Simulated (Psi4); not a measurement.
**CH4InO (SMILES C[O][InH]) at UB3LYP/def2-SVPD (core potential)**

Aim: the vertical electron affinity of CH4InO at UB3LYP/def2-SVPD (core potential), from 2 runs. The job is set up through a Python script.

The calculation is run with Psi4 1.11.

2 further runs of the same task are left out: 2 that didn't finish.

**1. The structure to begin with**

CH4InO has 7 atoms, charge 0, and is taken as a doublet. As SMILES, `C[O][InH]`. The coordinates come from a PBE0-D4/def2-TZVP relaxation. This is one conformer, not always the lowest.

Bond lengths: C1–O2 1.400 Å, O2–In3 2.004 Å, C1–H4 1.098 Å, C1–H5 1.102 Å, C1–H6 1.098 Å, In3–H7 1.778 Å. Angles: C1–O2–In3 121.6°, O2–C1–H4 110.4°, O2–C1–H5 113.9°, O2–C1–H6 110.4°, O2–In3–H7 114.2°, H4–C1–H5 107.1°, H4–C1–H6 107.6°, H5–C1–H6 107.1°.

**2. The energy at UB3LYP/def2-SVPD (core potential)**

Input file ch4ino.xyz:

```xyz
7
CH4InO
C     -0.630500     0.625600    -0.176900
O     -0.752100    -0.636200     0.418100
In     0.836500    -1.826900     0.688600
H     -1.249000     0.682800    -1.082200
H      0.399900     0.883300    -0.471200
H     -0.975300     1.408100     0.511600
H      2.370400    -1.136600     0.112000
```

Input file run.py:

```python
import psi4

psi4.set_memory(1600000000)
psi4.set_num_threads(1)
psi4.set_output_file('output.dat', False)

with open('ch4ino.xyz') as f:
    atoms = ''.join(f.readlines()[2:])
m = psi4.geometry('0 2\n' + atoms + 'symmetry c1')

options = {'basis': 'def2-SVPD', 'reference': 'uks', 'puream': True, 'e_convergence': 1e-09, 'd_convergence': 1e-08, 'scf_type': 'pk', 'dft_radial_points': 99, 'dft_spherical_points': 590, 'maxiter': 200}
psi4.set_options(options)

result, w = psi4.energy('B3LYP', return_wfn=True)
print(f'total energy {result:.8f} hartree = {result * 27.211386:.5f} eV')
```

The run is started by

```console
python run.py
```

output.dat:

```text
[...]
    !!!  WARNING: ECP capability is in beta. Please check occupations closely.  !!!
[...]
  Running in c1 symmetry.
[...]
  Nuclear repulsion =  119.166811827797815
[...]
  Multiplicity = 2
[...]
  Nalpha       = 20
  Nbeta        = 19
[...]
    Number of basis functions: 107
[...]
   @UKS iter   1:  -305.40351862458022   -7.34905e-01   8.53264e-03 ADIIS/DIIS
[...]
   @UKS iter  14:  -305.81518700049696   -2.38742e-12   2.18008e-09 DIIS
[...]
   @S^2 Observed:                7.552140921E-01
[...]
    Orbital Energies [Eh]
    ---------------------
    Alpha Occupied:
       1A    -19.112270     2A    -10.219822     3A     -4.678463
       4A     -3.085059     5A     -3.079705     6A     -3.076082
       7A     -0.960589     8A     -0.773760     9A     -0.769993
      10A     -0.767352    11A     -0.767285    12A     -0.765685
      13A     -0.639836    14A     -0.464727    15A     -0.428509
      16A     -0.417931    17A     -0.376841    18A     -0.276294
      19A     -0.261440    20A     -0.218089
    Alpha Virtual:
      21A     -0.070195    22A     -0.004650    23A      0.009094
      24A      0.030365    25A      0.052073    26A      0.059556
[...]
  @UKS Final Energy:  -305.81518700049696
   => Energetics <=
    Nuclear Repulsion Energy =            119.1668118277978152
    One-Electron Energy =                -729.3804379654761760
    Two-Electron Energy =                 330.5543857450221026
    DFT Exchange-Correlation Energy =     -26.1559466078406970
    Empirical Dispersion Energy =           0.0000000000000000
    VV10 Nonlocal Energy =                  0.0000000000000000
    Total Energy =                       -305.8151870004969624
[...]
 Multipole Moments:
 ------------------------------------------------------------------------------------
     Multipole            Electronic (a.u.)      Nuclear  (a.u.)        Total (a.u.)
 ------------------------------------------------------------------------------------
 L = 1.  Multiply by 2.5417464519 to convert [e a0] to [Debye]
 Dipole X            :         23.4926876          -22.9499560            0.5427316
 Dipole Y            :        -34.4051130           34.1520787           -0.2530343
 Dipole Z            :         11.6451582          -11.6226387            0.0225195
 Magnitude           :                                                    0.5992421
[...]
```

On the terminal:

```text
total energy -305.81518700 hartree = -8321.65510 eV
```

Run time: 1.8 min. Hardware: 1 thread of Intel Xeon at 2.50GHz (Skylake/Cascade Lake), shared host; peak memory 0.62 GiB.

**3. The singlet anion: energy and forces at B3LYP/def2-SVPD (core potential)**

Input file ch4ino.py:

```python
import psi4

psi4.set_memory('1600 MB')
psi4.set_num_threads(1)
psi4.set_output_file('ch4ino.out', False)

mol = psi4.geometry("""
-1 1
C     -1.19147232     1.18221266    -0.33429255
O     -1.42126302    -1.20224376     0.79009449
In     1.58075590    -3.45234066     1.30126541
H     -2.36026793     1.29030500    -2.04506161
H      0.75570148     1.66919509    -0.89043895
H     -1.84304989     2.66092336     0.96678389
H      4.47940681    -2.14786271     0.21164933
units au
symmetry c1
no_reorient
no_com
""")

options = {'basis': 'def2-SVPD', 'puream': True, 'e_convergence': 1e-09, 'd_convergence': 1e-08, 'scf_type': 'pk', 'dft_radial_points': 99, 'dft_spherical_points': 590}
psi4.set_options(options)

e_tot = psi4.gradient("b3lyp")
print('gradient / Eh bohr^-1')
print(e_tot.np.round(6))
for k, v in sorted(psi4.core.scalar_variables().items()):
    print(f'{k:45s} {v:18.10f}')
```

The run is started by

```console
python ch4ino.py
```

ch4ino.out:

```text
[...]
    !!!  WARNING: ECP capability is in beta. Please check occupations closely.  !!!
[...]
  Running in c1 symmetry.
[...]
  Nuclear repulsion =  119.166811871690882
[...]
  Multiplicity = 1
[...]
  Nalpha       = 20
  Nbeta        = 20
[...]
    Number of basis functions: 107
[...]
   @RKS iter   1:  -305.33633246661560   -6.27534e-01   9.11544e-03 ADIIS/DIIS
[...]
   @RKS iter  12:  -305.86951668099982   -5.04201e-11   9.99516e-09 DIIS
[...]
    Orbital Energies [Eh]
    ---------------------
    Doubly Occupied:
       1A    -18.924751     2A    -10.065962     3A     -4.437528
       4A     -2.844424     5A     -2.837582     6A     -2.835865
       7A     -0.779010     8A     -0.539450     9A     -0.529853
      10A     -0.529583    11A     -0.526954    12A     -0.523702
      13A     -0.476090    14A     -0.286377    15A     -0.274754
      16A     -0.245441    17A     -0.159551    18A     -0.089610
      19A     -0.086191    20A      0.019892
[...]
  @RKS Final Energy:  -305.86951668099982
   => Energetics <=
    Nuclear Repulsion Energy =            119.1668118716908822
    One-Electron Energy =                -737.3997700251268270
    Two-Electron Energy =                 338.6937410517354579
    DFT Exchange-Correlation Energy =     -26.3302995792994032
    Empirical Dispersion Energy =           0.0000000000000000
    VV10 Nonlocal Energy =                  0.0000000000000000
    Total Energy =                       -305.8695166809998227
[...]
 Multipole Moments:
 ------------------------------------------------------------------------------------
     Multipole            Electronic (a.u.)      Nuclear  (a.u.)        Total (a.u.)
 ------------------------------------------------------------------------------------
 L = 1.  Multiply by 2.5417464519 to convert [e a0] to [Debye]
 Dipole X            :        -16.6800247           15.7087263           -0.9712984
 Dipole Y            :         74.8692634          -71.5512672            3.3179962
 Dipole Z            :        -31.2287093           29.8845069           -1.3442024
 Magnitude           :                                                    3.7093664
[...]
  -Total Gradient:
     Atom            X                  Y                   Z
    ------   -----------------  -----------------  -----------------
       1        0.005050209184     0.010517298873    -0.005589875267
       2        0.019646781984    -0.035067456318     0.012598559824
       3       -0.013485990952     0.058349531597    -0.024259817744
       4        0.005050679534    -0.003893894217     0.007806269348
       5       -0.005310149116    -0.000956548542     0.001339442326
       6        0.003141071292    -0.008998583115    -0.003387772754
       7       -0.014074526679    -0.019960334834     0.011494663144
[...]
```

The script printed:

```text
gradient / Eh bohr^-1
[[ 0.00505   0.010517 -0.00559 ]
 [ 0.019647 -0.035067  0.012599]
 [-0.013486  0.05835  -0.02426 ]
 [ 0.005051 -0.003894  0.007806]
 [-0.00531  -0.000957  0.001339]
 [ 0.003141 -0.008999 -0.003388]
 [-0.014075 -0.01996   0.011495]]
CURRENT ENERGY                                   -305.8695166810
CURRENT REFERENCE ENERGY                         -305.8695166810
DD SOLVATION ENERGY                                 0.0000000000
DFT FUNCTIONAL TOTAL ENERGY                      -305.8695166810
DFT TOTAL ENERGY                                 -305.8695166810
DFT VV10 ENERGY                                     0.0000000000
DFT XC ENERGY                                     -26.3302995793
GRID ELECTRONS ALPHA                               19.9999992032
GRID ELECTRONS BETA                                19.9999992032
GRID ELECTRONS TOTAL                               39.9999984063
NUCLEAR REPULSION ENERGY                          119.1668118717
ONE-ELECTRON ENERGY                              -737.3997700251
PCM POLARIZATION ENERGY                             0.0000000000
PE ENERGY                                           0.0000000000
SCF ITERATION ENERGY                             -305.8695166810
SCF ITERATIONS                                     12.0000000000
SCF TOTAL ENERGY                                 -305.8695166810
TWO-ELECTRON ENERGY                               338.6937410517
XC GRID RADIAL POINTS                              99.0000000000
XC GRID SPHERICAL POINTS                          590.0000000000
XC GRID TOTAL POINTS                           390938.0000000000
```

Run time: 83 s. Hardware: 1 thread of Intel Xeon at 2.50GHz (Skylake/Cascade Lake), shared host; peak memory 0.62 GiB.

**4. What came out**

Level: UB3LYP/def2-SVPD (core potential).

| quantity | value |
| --- | --- |
| doublet CH4InO: total energy | -305.81519 Eh |
| doublet CH4InO: dipole moment | 1.52 D |
| doublet CH4InO: HOMO energy (highest over α and β) | -5.93 eV |
| doublet CH4InO: LUMO energy (lowest over α and β) | -3.58 eV |
| doublet CH4InO: ⟨S²⟩ | 0.755 |
| singlet anion: total energy | -305.86952 Eh |
| singlet anion: HOMO energy | 0.54 eV |
| singlet anion: LUMO energy | 3.31 eV |
| singlet anion: HOMO–LUMO gap (to an unbound level, set by the basis) | 2.77 eV |
| singlet anion: largest force on an atom | 3.323 eV/Å |
| vertical electron affinity (to the singlet anion) | 1.478 eV |

At fixed nuclei the extra electron is bound by 1.48 eV (143 kJ/mol). The HOMO (singlet anion) lies at positive energy, 0.54 eV; only total energies tell whether the electron is bound.
